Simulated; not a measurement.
**F3H3OZr: a barrier at many levels of theory**

How high is the barrier of this step (Zr1–H7 formed, O2–H6 formed, Zr1–O2 loosened, H6–H7 broken), and how far do cheaper methods land from CCSD(T)?

The runs use an electronic-structure code, Gaussian basis; single points in def2-TZVPP on PBE0-D4/def2-TZVP structures.

Levels: SPW92, PBE-D4, BLYP-D4, r2SCAN-D4, B97M-V, PBE0-D4, B3LYP-D4, r2SCAN0-D4, BHLYP-D4, CAM-B3LYP-D4, wB97X-V, wB97M-V, B2PLYP, PBE-QIDH, RPA on PBE, Hartree-Fock, MP2, CCSD, CCSD(T). The reference is CCSD(T) at the basis limit, from triple and quadruple zeta. Zero-point energies come from PBE0-D4 vibrations.

Cores are frozen in the correlated methods. Core potentials replace the inner electrons past krypton, and spin-orbit coupling is left out. B3LYP uses VWN-RPA correlation. B2PLYP carries no dispersion term here.

80 further runs of the same task are left out: 80 set aside as unsound or not needed. Runs told in other sessions of the task aren't counted.

## 1. Start, saddle and end, as given

Charge 0, multiplicity 1. The folders r, ts and p hold the start, the saddle and the end; their coordinates stand in the first inputs.

| pair | r (Å) | ts (Å) | p (Å) |
| --- | --- | --- | --- |
| Zr1–H7 | 3.009 | 2.039 | 1.867 |
| O2–H6 | 3.207 | 1.201 | 0.962 |
| Zr1–O2 | 1.900 | 2.151 | 2.370 |
| H6–H7 | 0.748 | 1.055 | 2.463 |

## 2. SPW92/def2-TZVPP

r/in.yaml

```yaml
crystal:
  periodic: [false, false, false]
  atoms:
    - {symbol: Zr, position_ang: [-0.733670, -0.440502, 0.171134]}
    - {symbol: O, position_ang: [0.432644, 0.298298, 1.476070]}
    - {symbol: F, position_ang: [0.161420, -1.764680, -0.868095]}
    - {symbol: F, position_ang: [-2.179448, -1.293458, 1.064432]}
    - {symbol: F, position_ang: [-1.468098, 0.927383, -0.935314]}
    - {symbol: H, position_ang: [1.583334, 0.486531, -1.510995]}
    - {symbol: H, position_ang: [1.190420, 1.123097, -1.534211]}
    - {symbol: H, position_ang: [1.013497, 0.663330, 2.136979]}
basis:
  gaussian: {orbitals: def2-TZVPP}
hamiltonian: {xc: lda}
```

ts/in.yaml

```yaml
crystal:
  periodic: [false, false, false]
  atoms:
    - {symbol: Zr, position_ang: [-0.549720, -0.392870, -0.326799]}
    - {symbol: O, position_ang: [1.102264, 0.126890, 0.948484]}
    - {symbol: F, position_ang: [-0.150436, -2.169297, -0.836830]}
    - {symbol: F, position_ang: [-1.734941, -0.278461, 1.152972]}
    - {symbol: F, position_ang: [-1.675439, 0.318168, -1.681957]}
    - {symbol: H, position_ang: [1.148947, 0.806378, -0.040122]}
    - {symbol: H, position_ang: [0.773724, 1.001808, -1.007071]}
    - {symbol: H, position_ang: [1.085701, 0.587383, 1.791323]}
basis:
  gaussian: {orbitals: def2-TZVPP}
hamiltonian: {xc: lda}
```

p/in.yaml

```yaml
crystal:
  periodic: [false, false, false]
  atoms:
    - {symbol: Zr, position_ang: [-0.659307, -0.252208, -0.563921]}
    - {symbol: O, position_ang: [1.136170, 0.078412, 0.947519]}
    - {symbol: F, position_ang: [0.047666, -1.992529, -0.844086]}
    - {symbol: F, position_ang: [-1.506368, 0.144201, 1.115371]}
    - {symbol: F, position_ang: [-2.096998, -0.099346, -1.793915]}
    - {symbol: H, position_ang: [1.827057, 0.677391, 0.648948]}
    - {symbol: H, position_ang: [0.410567, 1.073647, -1.326762]}
    - {symbol: H, position_ang: [0.841315, 0.370433, 1.816846]}
basis:
  gaussian: {orbitals: def2-TZVPP}
hamiltonian: {xc: lda}
```

One command serves all of them, each in its own folder.

On the command line:

```
$ dft run in.yaml --threads 8 --pin off --events-out ev --progress --plain --max-ram 19148MiB
```

The runs that follow: PBE-D4/def2-TZVPP; BLYP-D4/def2-TZVPP; r2SCAN-D4/def2-TZVPP; B97M-V/def2-TZVPP; PBE0-D4/def2-TZVPP; B3LYP-D4/def2-TZVPP; r2SCAN0-D4/def2-TZVPP; BHLYP-D4/def2-TZVPP; CAM-B3LYP-D4/def2-TZVPP; wB97X-V/def2-TZVPP; wB97M-V/def2-TZVPP; B2PLYP/def2-TZVPP; PBE-QIDH/def2-TZVPP; RPA on PBE/def2-TZVPP; CCSD(T)/def2-TZVPP; MP2/def2-QZVPP; SPW92/def2-SVP; PBE-D4/def2-SVP; PBE0-D4/def2-SVP; wB97M-V/def2-SVP; CCSD(T)/def2-SVP; Vibrations of the start structure; Vibrations of the end structure.

**Question.** What will these runs give? Wanted: barrier, CCSD(T)/CBS; reverse barrier, CCSD(T)/CBS; step energy, CCSD(T)/CBS; barrier with zero-point energy; step energy with zero-point energy; imaginary mode at the saddle; largest T1 diagnostic.

The runs gave:

| quantity | value |
| --- | --- |
| barrier, CCSD(T)/CBS | 1.501 eV |
| reverse barrier, CCSD(T)/CBS | 0.536 eV |
| step energy, CCSD(T)/CBS | +0.965 eV |
| barrier with zero-point energy | 1.570 eV |
| step energy with zero-point energy | +1.143 eV |
| imaginary mode at the saddle | 1075i cm⁻¹ |
| largest T1 diagnostic | 0.018 |

In words: The functionals run from B2PLYP, off by -0.023 eV, to SPW92, off by -0.588 eV, against CCSD(T)/CBS. Mean unsigned error by rung: LDA 0.588, GGA 0.175, meta-GGA 0.176, hybrid 0.099, range-separated hybrid 0.052, double hybrid 0.061 eV. The double hybrids carry no dispersion term here, unlike the levels marked D4 or V. PBE-D4 gives a barrier 0.257 eV too low, outside chemical accuracy (1 kcal/mol, 0.043 eV). Every functional without exact exchange puts the forward barrier too low. The barrier rises with the share of exact exchange, from BLYP-D4 through B3LYP-D4 to BHLYP-D4 (-0.093, -0.051, +0.040 eV). Hartree-Fock, with no correlation, is off by +0.345 eV. Zero-point motion raises the barrier by 0.069 eV.

Run times: 151 of the runs behind this (inputs of 2 to 8 atoms) needed 0.05 to 35 s of wall time each (median 0.65 s), on 8 threads of AMD EPYC 9R45. Of these: CCSD(T)/def2-QZVPP (2 runs, 2 to 3 atoms), 0.1 to 0.4 s each; BLYP-D4/def2-TZVPP (7 runs, 2 to 8 atoms), 0.05 to 0.55 s each; CAM-B3LYP-D4/def2-TZVPP (7 runs, 2 to 8 atoms), 0.1 to 0.75 s each; B97M-V/def2-TZVPP (7 runs, 2 to 8 atoms), 0.1 to 1.9 s each; CCSD(T)/def2-SVP (3 runs, 8 atoms), 2 to 2.1 s each; CCSD(T)/def2-TZVPP (7 runs, 2 to 8 atoms), 0.1 to 35 s each. This isn't a like-for-like benchmark. The hosts were shared with other jobs. The program was a development build.
